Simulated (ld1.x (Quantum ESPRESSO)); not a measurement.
# A TM potential for manganese, from input to tests

Do these settings give a usable potential? It is generated, then checked for transferability, scattering, ghosts and hardness.

Method: ld1.x (Quantum ESPRESSO) 7.5, LDA (PW92), scalar-relativistic.

## 1. Starting point

Typed settings, in words:

| Quantity | Value |
| --- | --- |
| element | manganese (Mn, Z = 25) |
| type | norm-conserving Troullier–Martins (Kleinman–Bylander form) |
| frozen core | [Ar] |
| valence charge | 7 |
| reference configuration | 3d5 4s2 4p0 |
| partial waves | 4s (bound): rc 1.85 bohr; 4p (bound, empty): rc 3.10 bohr; 4f channel at 0.3 Ry: rc 3.25 bohr; 3d (bound): rc 0.90 bohr |
| local potential | the d channel |
| core correction | not asked for |

An earlier all-electron run gives the scale for the radii.

All-electron outer shells of the reference configuration (LDA (PW92), scalar-relativistic, ld1.x):

| shell | level (eV) | outermost node (bohr) | outermost maximum (bohr) |
| --- | --- | --- | --- |
| 3s | -85.41 | 0.34 | 0.74 |
| 3p | -54.49 | 0.31 | 0.75 |
| 3d | -7.01 | – | 0.75 |
| 4s | -5.28 | 1.06 | 2.47 |
| 4p | -1.47 | 1.16 | 3.38 |

## 2. The generation run

Mn.in reads:

```
 &input
   title='Mn', zed=25., rel=1, dft='PW', iswitch=3,
   config='[Ar] 3d5 4s2 4p0 4f-2',
   nld=4, rlderiv=3.55, eminld=-3.0, emaxld=5.0, deld=0.02
 /
 &inputp
   pseudotype=2, tm=.true., lloc=2,
   nlcc=.false.,
   file_pseudopw='Mn.UPF', file_wfcaegen='ae.wfc', file_wfcncgen='nc.wfc', file_beta='beta', file_chi='chi'
 /
4
4S  1  0   2.00   0.00  1.85  1.85  0.0
4P  2  1   0.00   0.00  3.10  3.10  0.0
4F  4  3  -2.00   0.30  3.25  3.25  0.0
3D  3  2   5.00   0.00  0.90  0.90  0.0
 &test
   configts(1)='3d5 4s2 4p0'
 /
```

Run with:

```sh
$ ld1.x < Mn.in > Mn.out
```

The output, Mn.out (without the banner and most projector matrices):

```text
     Program LD1 v.7.5
     --------------------------- All-electron run ----------------------------

     Mn
     scalar relativistic calculation

     atomic number is 25.00
     dft =PW   lsd =0 sic =0 latt =0  beta=0.20 tr2=1.0E-14
     Exchange-correlation= PW
                           (   1   4   0   0   0   0   0)
     mesh =1187 r(mesh) = 100.09544 a.u. xmin = -7.00 dx = 0.01250
     1 Ry =  13.60569312 eV, c = 137.03599908

     n l     nl                  e(Ry)          e(Ha)          e(eV)
     1 0     1S 1( 2.00)      -471.4646      -235.7323     -6414.6023
     2 0     2S 1( 2.00)       -54.5507       -27.2753      -742.1997
     2 1     2P 1( 6.00)       -46.2867       -23.1433      -629.7626
     3 0     3S 1( 2.00)        -6.2773        -3.1387       -85.4073
     3 1     3P 1( 6.00)        -4.0049        -2.0025       -54.4897
     3 2     3D 1( 5.00)        -0.5152        -0.2576        -7.0091
     4 0     4S 1( 2.00)        -0.3883        -0.1941        -5.2828
     4 1     4P 1( 0.00)        -0.1081        -0.0540        -1.4703

     final scf error:  1.7E-15 reached in  31 iterations

     Etot =   -2312.282994 Ry,   -1156.141497 Ha,  -31460.212834 eV

     Ekin =    2336.655913 Ry,    1168.327956 Ha,   31791.823283 eV
     Encl =   -5524.265963 Ry,   -2762.132982 Ha,  -75161.467427 eV
     Eh   =     974.776183 Ry,     487.388092 Ha,   13262.505612 eV
     Exc  =     -99.449127 Ry,     -49.724563 Ha,   -1353.074302 eV

     normalization and overlap integrals

     s(1S/1S) =  1.000000  <r> =   0.0610  <r2> =    0.0050  r(max) =   0.0400
     s(2S/2S) =  1.000000  <r> =   0.2801  <r2> =    0.0927  r(max) =   0.2331
     s(2P/2P) =  1.000000  <r> =   0.2474  <r2> =    0.0753  r(max) =   0.1885
     s(3S/3S) =  1.000000  <r> =   0.8532  <r2> =    0.8413  r(max) =   0.7361
     s(3P/3P) =  1.000000  <r> =   0.9054  <r2> =    0.9685  r(max) =   0.7547
     s(3D/3D) =  1.000000  <r> =   1.2224  <r2> =    2.0235  r(max) =   0.7547
     s(4S/4S) =  1.000000  <r> =   3.0688  <r2> =   10.9442  r(max) =   2.4747
     s(4P/4P) =  1.000000  <r> =   4.4068  <r2> =   23.2062  r(max) =   3.3825

     ------------------------ End of All-electron run ------------------------

     --------------------- Generating NC pseudopotential ---------------------

      Generating local pot.: lloc=2, matching radius rcloc =   0.9000

      Wfc   4S  rcut= 1.833  Using Troullier-Martins method

      Wfc   4P  rcut= 3.099  Using Troullier-Martins method

      Wfc   4F  rcut= 3.258  Using Troullier-Martins method

     ------------------- End of pseudopotential generation -------------------

     [... the all-electron block is printed once more ...]


     Computing logarithmic derivative in   3.53387
     Computing logarithmic derivative in   3.53387
     Computing the partial wave expansion
     R is outside the sphere for l=    0 j= 0.00
     R is outside the sphere for l=    1 j= 0.00
       no projector for channel:   2
     R is outside the sphere for l=    3 j= 0.00

     ---------------------- Testing the pseudopotential ----------------------

     Mn
     scalar relativistic calculation

     atomic number is 25.00   valence charge is  7.00
     dft =PW   lsd =0 sic =0 latt =0  beta=0.20 tr2=1.0E-14
     mesh =1187 r(mesh) = 100.09544 xmin = -7.00 dx = 0.01250

     n l     nl             e AE (Ry)        e PS (Ry)    De AE-PS (Ry)
     3 2     3D   1( 5.00)       -0.51516       -0.51511       -0.00005
     1 0     4S   1( 2.00)       -0.38828       -0.38828       -0.00000
     2 1     4P   1( 0.00)       -0.10807       -0.10807       -0.00000

     eps = 7.4E-15  iter = 17

     Etot =   -2312.282994 Ry,   -1156.141497 Ha,  -31460.212834 eV
     Etotps =   -29.309319 Ry,     -14.654659 Ha,    -398.773596 eV

     Ekin =      59.162193 Ry,      29.581097 Ha,     804.942647 eV
     Encl =    -111.373940 Ry,     -55.686970 Ha,   -1515.319651 eV
     Ehrt =      27.827202 Ry,      13.913601 Ha,     378.608369 eV
     Ecxc =      -6.041326 Ry,      -3.020663 Ha,     -82.196429 eV
     Epseu=       1.116552 Ry,       0.558276 Ha,      15.191468 eV

     ---------------------- End of pseudopotential test ----------------------
```

Wall time 1.8 s (1 thread of Neoverse-V1, shared host). (Generation and the later configuration tests together.)

Partial waves on a coarse radial grid (AE all-electron, PS pseudo):

```csv
r (bohr),4s AE,4s PS
0.163,0.1579,0.0395
0.325,0.0156,0.0763
0.488,-0.2101,0.1090
0.650,-0.2744,0.1366
0.813,-0.2059,0.1618
0.975,-0.0736,0.1894
1.138,0.0758,0.2268
1.300,0.2154,0.2802
1.463,0.3355,0.3523
1.625,0.4315,0.4330
1.788,0.5052,0.5052
1.950,0.5579,0.5579
2.113,0.5931,0.5931
2.275,0.6134,0.6134
2.438,0.6217,0.6217
2.600,0.6202,0.6202
2.763,0.6110,0.6110
2.925,0.5958,0.5958
3.088,0.5761,0.5761
3.250,0.5533,0.5533
3.413,0.5280,0.5280
3.575,0.5015,0.5015
3.738,0.4739,0.4739
3.900,0.4463,0.4463
4.063,0.4187,0.4187
4.225,0.3917,0.3917
```

## 3. Configuration tests

Mn.test.in reads:

```
 &input
   title='Mn', zed=25., rel=1, dft='PW', iswitch=2,
   config='[Ar] 3d5 4s2 4p0 4f-2'
 /
 &test
   file_pseudo='Mn.UPF', nconf=10,
   configts(1)='3d5 4s2 4p0',
   configts(2)='3d5 4s1 4p0',
   configts(3)='3d5 4s0 4p0',
   configts(4)='3d4 4s0 4p0',
   configts(5)='3d3 4s0 4p0',
   configts(6)='3d5 4s1.5 4p0',
   configts(7)='3d5 4s0 4p2',
   configts(8)='3d4 4s2 4p1',
   configts(9)='3d5 4s2 4p0', lsdts(9)=1,
   configts(10)='3d5 4s1 4p0', lsdts(10)=1
 /
```

Run with:

```sh
$ ld1.x < Mn.test.in > Mn.test.out
```

Mn.test.out, the pseudopotential blocks, each with the warnings that came before it:

```text
     ---------------------- Testing the pseudopotential ----------------------

     Mn
     scalar relativistic calculation

     atomic number is 25.00   valence charge is  7.00
     dft =PW   lsd =0 sic =0 latt =0  beta=0.20 tr2=1.0E-14
     mesh =1187 r(mesh) = 100.09544 xmin = -7.00 dx = 0.01250

     n l     nl             e AE (Ry)        e PS (Ry)    De AE-PS (Ry)
     3 2     3D   1( 5.00)       -0.51516       -0.51511       -0.00005
     1 0     4S   1( 2.00)       -0.38828       -0.38828       -0.00000
     2 1     4P   1( 0.00)       -0.10807       -0.10807       -0.00000

     eps = 5.6E-15  iter = 18

     Etot =   -2312.282994 Ry,   -1156.141497 Ha,  -31460.212834 eV
     Etotps =   -29.309320 Ry,     -14.654660 Ha,    -398.773611 eV

     Ekin =      59.162191 Ry,      29.581096 Ha,     804.942621 eV
     Encl =    -111.373940 Ry,     -55.686970 Ha,   -1515.319646 eV
     Ehrt =      27.827202 Ry,      13.913601 Ha,     378.608374 eV
     Ecxc =      -6.041326 Ry,      -3.020663 Ha,     -82.196430 eV
     Epseu=       1.116553 Ry,       0.558276 Ha,      15.191471 eV

     ---------------------- End of pseudopotential test ----------------------

     ---------------------- Testing the pseudopotential ----------------------

     Mn
     [...]
     n l     nl             e AE (Ry)        e PS (Ry)    De AE-PS (Ry)
     3 2     3D   1( 5.00)       -1.11826       -1.11090       -0.00736  !
     1 0     4S   1( 1.00)       -0.89400       -0.89270       -0.00130
     2 1     4P   1( 0.00)       -0.54310       -0.54274       -0.00036

     eps = 4.8E-15  iter = 28

     Etot =   -2311.647476 Ry,   -1155.823738 Ha,  -31451.566162 eV
     Etotps =   -28.674311 Ry,     -14.337156 Ha,    -390.133881 eV
     dEtot_ae =       0.635519 Ry
     dEtot_ps =       0.635008 Ry,   Delta E=       0.000510 Ry

     [...]
     ---------------------- End of pseudopotential test ----------------------

     Warning: n=1, l=0 expected 0 nodes, found 1
     Warning: n=2, l=1 expected 0 nodes, found 1
     ---------------------- Testing the pseudopotential ----------------------

     Mn
     [...]
     n l     nl             e AE (Ry)        e PS (Ry)    De AE-PS (Ry)
     3 2     3D   1( 5.00)       -1.80966       -1.79720       -0.01246  !
     1 0     4S   1( 0.00)       -1.43895       -1.43895        0.00000
     2 1     4P   1( 0.00)       -1.02183       -1.15561        0.13378  !

     eps = 1.8E-15  iter = 10

     Etot =   -2310.481058 Ry,   -1155.240529 Ha,  -31435.696246 eV
     Etotps =   -27.509591 Ry,     -13.754795 Ha,    -374.287051 eV
     dEtot_ae =       1.801936 Ry
     dEtot_ps =       1.799729 Ry,   Delta E=       0.002207 Ry

     [...]
     ---------------------- End of pseudopotential test ----------------------

     ---------------------- Testing the pseudopotential ----------------------

     Mn
     [...]
     n l     nl             e AE (Ry)        e PS (Ry)    De AE-PS (Ry)
     3 2     3D   1( 4.00)       -3.04968       -3.06346        0.01378  !
     1 0     4S   1( 0.00)       -2.21712       -2.82700        0.60988  !
     2 1     4P   1( 0.00)       -1.71334       -1.71334        0.00000

     eps = 6.9E-16  iter = 12

     Etot =   -2308.069150 Ry,   -1154.034575 Ha,  -31402.880565 eV
     Etotps =   -25.099796 Ry,     -12.549898 Ha,    -341.500119 eV
     dEtot_ae =       4.213844 Ry
     dEtot_ps =       4.209524 Ry,   Delta E=       0.004320 Ry

     [...]
     ---------------------- End of pseudopotential test ----------------------

     ---------------------- Testing the pseudopotential ----------------------

     Mn
     [...]
     n l     nl             e AE (Ry)        e PS (Ry)    De AE-PS (Ry)
     3 2     3D   1( 3.00)       -4.48415       -4.55521        0.07106  !
     1 0     4S   1( 0.00)       -3.09575       -3.09575        0.00000
     2 1     4P   1( 0.00)       -2.51453       -2.51453        0.00000

     eps = 8.0E-15  iter =  8

     Etot =   -2304.317237 Ry,   -1152.158618 Ha,  -31351.833179 eV
     Etotps =   -21.307471 Ry,     -10.653735 Ha,    -289.902908 eV
     dEtot_ae =       7.965758 Ry
     dEtot_ps =       8.001849 Ry,   Delta E=      -0.036091 Ry

     [...]
     ---------------------- End of pseudopotential test ----------------------

     ---------------------- Testing the pseudopotential ----------------------

     Mn
     [...]
     n l     nl             e AE (Ry)        e PS (Ry)    De AE-PS (Ry)
     3 2     3D   1( 5.00)       -0.80366       -0.80032       -0.00334
     1 0     4S   1( 1.50)       -0.63280       -0.63227       -0.00052
     2 1     4P   1( 0.00)       -0.31523       -0.31512       -0.00011

     eps = 8.5E-15  iter = 22

     Etot =   -2312.028554 Ry,   -1156.014277 Ha,  -31456.750992 eV
     Etotps =   -29.054973 Ry,     -14.527486 Ha,    -395.313042 eV
     dEtot_ae =       0.254441 Ry
     dEtot_ps =       0.254347 Ry,   Delta E=       0.000094 Ry

     [...]
     ---------------------- End of pseudopotential test ----------------------

     ---------------------- Testing the pseudopotential ----------------------

     Mn
     [...]
     n l     nl             e AE (Ry)        e PS (Ry)    De AE-PS (Ry)
     3 2     3D   1( 5.00)       -0.72864       -0.72777       -0.00088
     1 0     4S   1( 0.00)       -0.52128       -0.52006       -0.00122
     2 1     4P   1( 2.00)       -0.20794       -0.20750       -0.00044

     eps = 4.4E-15  iter = 24

     Etot =   -2311.689258 Ry,   -1155.844629 Ha,  -31452.134640 eV
     Etotps =   -28.716442 Ry,     -14.358221 Ha,    -390.707103 eV
     dEtot_ae =       0.593736 Ry
     dEtot_ps =       0.592877 Ry,   Delta E=       0.000859 Ry

     [...]
     ---------------------- End of pseudopotential test ----------------------

     BEWARE! Errors in PS-KS equations
     Warning: n=3, l=2 expected 0 nodes, found 1
     ---------------------- Testing the pseudopotential ----------------------

     Mn
     [...]
     n l     nl             e AE (Ry)        e PS (Ry)    De AE-PS (Ry)
     3 2     3D   1( 4.00)       -0.97283       -1.34088        0.36804  !
     1 0     4S   1( 2.00)       -0.53965       -0.53965        0.00000
     2 1     4P   1( 1.00)       -0.20060       -0.20060        0.00000

     eps = 3.6E-26  iter =  6

     Etot =   -2311.700227 Ry,   -1155.850113 Ha,  -31452.283878 eV
     Etotps =    -6.643403 Ry,      -3.321702 Ha,     -90.388107 eV
     dEtot_ae =       0.582768 Ry
     dEtot_ps =      22.665916 Ry,   Delta E=     -22.083149 Ry

     [...]
     ---------------------- End of pseudopotential test ----------------------

     ---------------------- Testing the pseudopotential ----------------------

     Mn
     [...]
     n l     nl             e AE (Ry)        e PS (Ry)    De AE-PS (Ry)
     3 2     3D   1( 5.00)       -0.61095       -0.66321        0.05226  !
     1 0     4S   1( 1.00)       -0.41835       -0.42134        0.00299
     2 1     4P   1( 0.00)       -0.12182       -0.12302        0.00120
     3 2     3D   2( 0.00)       -0.30475       -0.09143       -0.21333  !
     1 0     4S   2( 1.00)       -0.34166       -0.32724       -0.01442  !
     2 1     4P   2( 0.00)       -0.09220       -0.09175       -0.00046

     eps = 8.2E-15  iter = 17

     Etot =   -2312.668648 Ry,   -1156.334324 Ha,  -31465.459924 eV
     Etotps =   -30.216063 Ry,     -15.108031 Ha,    -411.110474 eV
     dEtot_ae =      -0.385654 Ry
     dEtot_ps =      -0.906743 Ry,   Delta E=       0.521089 Ry

     [...]
     ---------------------- End of pseudopotential test ----------------------

     ---------------------- Testing the pseudopotential ----------------------

     Mn
     [...]
     n l     nl             e AE (Ry)        e PS (Ry)    De AE-PS (Ry)
     3 2     3D   1( 5.00)       -1.21654       -1.24687        0.03033  !
     1 0     4S   1( 1.00)       -0.94481       -0.93877       -0.00604  !
     2 1     4P   1( 0.00)       -0.57849       -0.57849        0.00000
     3 2     3D   2( 0.00)       -0.87520       -0.28532       -0.58988  !
     1 0     4S   2( 0.00)       -0.76093       -0.66524       -0.09569  !
     2 1     4P   2( 0.00)       -0.44602       -0.39981       -0.04621  !

     eps = 8.8E-15  iter = 30

     Etot =   -2312.111987 Ry,   -1156.055994 Ha,  -31457.886166 eV
     Etotps =   -29.687230 Ry,     -14.843615 Ha,    -403.915338 eV
     dEtot_ae =       0.171007 Ry
     dEtot_ps =      -0.377910 Ry,   Delta E=       0.548917 Ry

     [...]
     ---------------------- End of pseudopotential test ----------------------
```

1 test gave no usable energy difference (3d4 4s2 4p1).

The tests as a table, with energies relative to 3d5 4s2 4p0. Spin-polarised rows fill open shells by Hund's rule and count from the unpolarised reference. A star marks tests that logged a warning.

```tsv
valence configuration	charge	ΔE all-electron (eV)	error AE − PS (meV)
3d5 4s1 4p0	+1	8.647	+6.9
3d5 4s0 4p0 *	+2	24.517	+30
3d4 4s0 4p0	+3	57.332	+59
3d3 4s0 4p0	+4	108.380	-491
3d5 4s1.5 4p0	+0.5	3.462	+1.3
3d5 4s0 4p2	0	8.078	+12
3d5 4s2 4p0 (spin-polarised)	0	-5.247	+7090
3d5 4s1 4p0 (spin-polarised)	+1	2.327	+7468
```

## 4. Logarithmic derivatives

Taken from the files of the generation run. The phase is arctan(r·u′/u) with u = r·R, unwrapped, with energies in Ry. A pole is an energy at which the radial function vanishes at the test radius. The pseudo phase is shifted by a multiple of π to meet the all-electron one at the reference energy. Levels narrower than the energy grid can be missing from the poles. The last column is the largest difference on the grid between −1 and +1 Ry.

| channel | radius (bohr) | reference (Ry) | poles AE | poles PS | window around the reference with phases within 0.05 rad (Ry) | largest difference near zero (rad) |
| --- | --- | --- | --- | --- | --- | --- |
| s | 3.53 | -0.39 | 0.18, 4.18 | 0.14, 0.68, 4.72 | below 0.3 | 3.039 |
| p | 3.53 | -0.11 | 0.82, 4.90 | 0.79, 3.51 | below 1.5 | 0.011 |
| d | 3.53 | -0.52 | -0.48, 2.02 | -0.48, 2.02 | below 3.7 | 0.003 |
| f | 3.53 | 0.30 | 2.64 | 2.71 | below 3.5 | 0.000 |

Phases (rad) along the scan:

```csv
E (Ry),s AE,s PS,f AE,f PS
-3.00,1.391,1.391,1.423,1.423
-2.52,1.369,1.369,1.412,1.412
-2.04,1.338,1.337,1.399,1.399
-1.56,1.283,1.282,1.382,1.382
-1.08,1.153,1.151,1.359,1.359
-0.60,0.364,0.359,1.327,1.327
-0.12,-1.394,-1.398,1.274,1.274
0.36,-1.632,-1.696,1.172,1.172
0.84,-1.762,-4.801,0.892,0.892
1.32,-1.954,-4.951,-0.353,-0.345
1.80,-2.704,-5.228,-1.267,-1.260
2.28,-4.184,-6.503,-1.486,-1.478
2.76,-4.502,-7.471,-1.594,-1.580
3.24,-4.611,-7.677,-1.688,-1.657
3.72,-4.671,-7.763,-1.843,-1.748
4.20,-4.714,-7.814,-2.605,-1.919
4.68,-4.750,-7.851,-4.310,-2.619
```

## 5. Plane-wave convergence, by spherical Bessel functions

A separate test, outside the generator: the pseudo-atom's Hamiltonian at the reference potential is diagonalised in spherical Bessel functions j_l(qr) that vanish at 20 bohr, with q² up to the cutoff.

All-electron valence levels (Ry): 4s -0.3883, 4p -0.1081, 3d -0.5152. The lowest levels of each channel (Ry) by cutoff; the last column sums, over occupied levels, occupation times the distance from the level at 400 Ry. A positive value at high cutoff is not a bound level.

```csv
cutoff (Ry),s #1,s #2,p #1,p #2,f #1,d #1,Σ f·Δε (mRy)
8,-1.7754,-0.3091,-0.1079,0.0475,0.1114,0.0552,3009.9
21,-14.8469,-0.3867,-1.4196,-0.1081,0.1114,0.0518,2837.6
50,-24.3699,-0.3881,-8.8682,-0.1081,0.1114,0.0086,2618.8
90,-27.5944,-0.3882,-13.0330,-0.1081,0.1114,-0.2496,1327.7
180,-28.1496,-0.3883,-14.3054,-0.1081,0.1114,-0.5085,32.9
200,-28.1498,-0.3883,-14.3139,-0.1081,0.1114,-0.5134,8.4
260,-28.1515,-0.3883,-14.3154,-0.1081,0.1114,-0.5150,0.7
350,-28.1542,-0.3883,-14.3169,-0.1081,0.1114,-0.5151,0.1
400,-28.1544,-0.3883,-14.3172,-0.1081,0.1114,-0.5151,0.0
```

The sum stays within 10 mRy from 200 Ry and within 1 mRy from 260 Ry. The sum leaves out empty levels, which can need more. Ghost test: ghost states, bound below the all-electron valence or empty levels of the same l: s at -383.1 eV, p at -194.8 eV.

## 6. Summary of results

```
                                                quantity                                        value
               cutoffs for 10 and 1 mRy, occupied levels                            200 Ry and 260 Ry
                                            bound ghosts             s at -383.06 eV, p at -194.80 eV
         largest test error (AE − PS), unpolarised tests  -491 meV, for 3d3 4s0 4p0 (1 test unsolved)
largest phase difference near zero energy, channels read                                    3.039 rad
```

What this shows: A bound ghost (s, p) makes it unfit for use: electrons can fall into a state that the atom doesn't have. The worst unpolarised test, 3d3 4s0 4p0, is off by 491 meV on 108.4 eV; by total energies transferability rates as poor. That test lies far up in energy; among those under 40 eV, nearer to bonding, the largest error is 30 meV. The spin-polarised tests miss by far more, up to 7468 meV (3d5 4s1 4p0). Of the tests 1 gave no usable energy difference, which is a warning in itself. The potential is very hard: the looser tolerance needs 200 Ry. The slowest occupied level is 3d: taken alone it needs 230 Ry to come within 1 mRy, against 35 Ry for 4s. Near zero energy the largest phase difference among the channels read is 3.04 rad, in the s channel. A step near π is an extra or missing state, not a misfit of shape. The pseudo curves have a pole with no partner nearby in the atom's: s at 0.68 Ry. At positive energy that is a spurious or a displaced resonance.
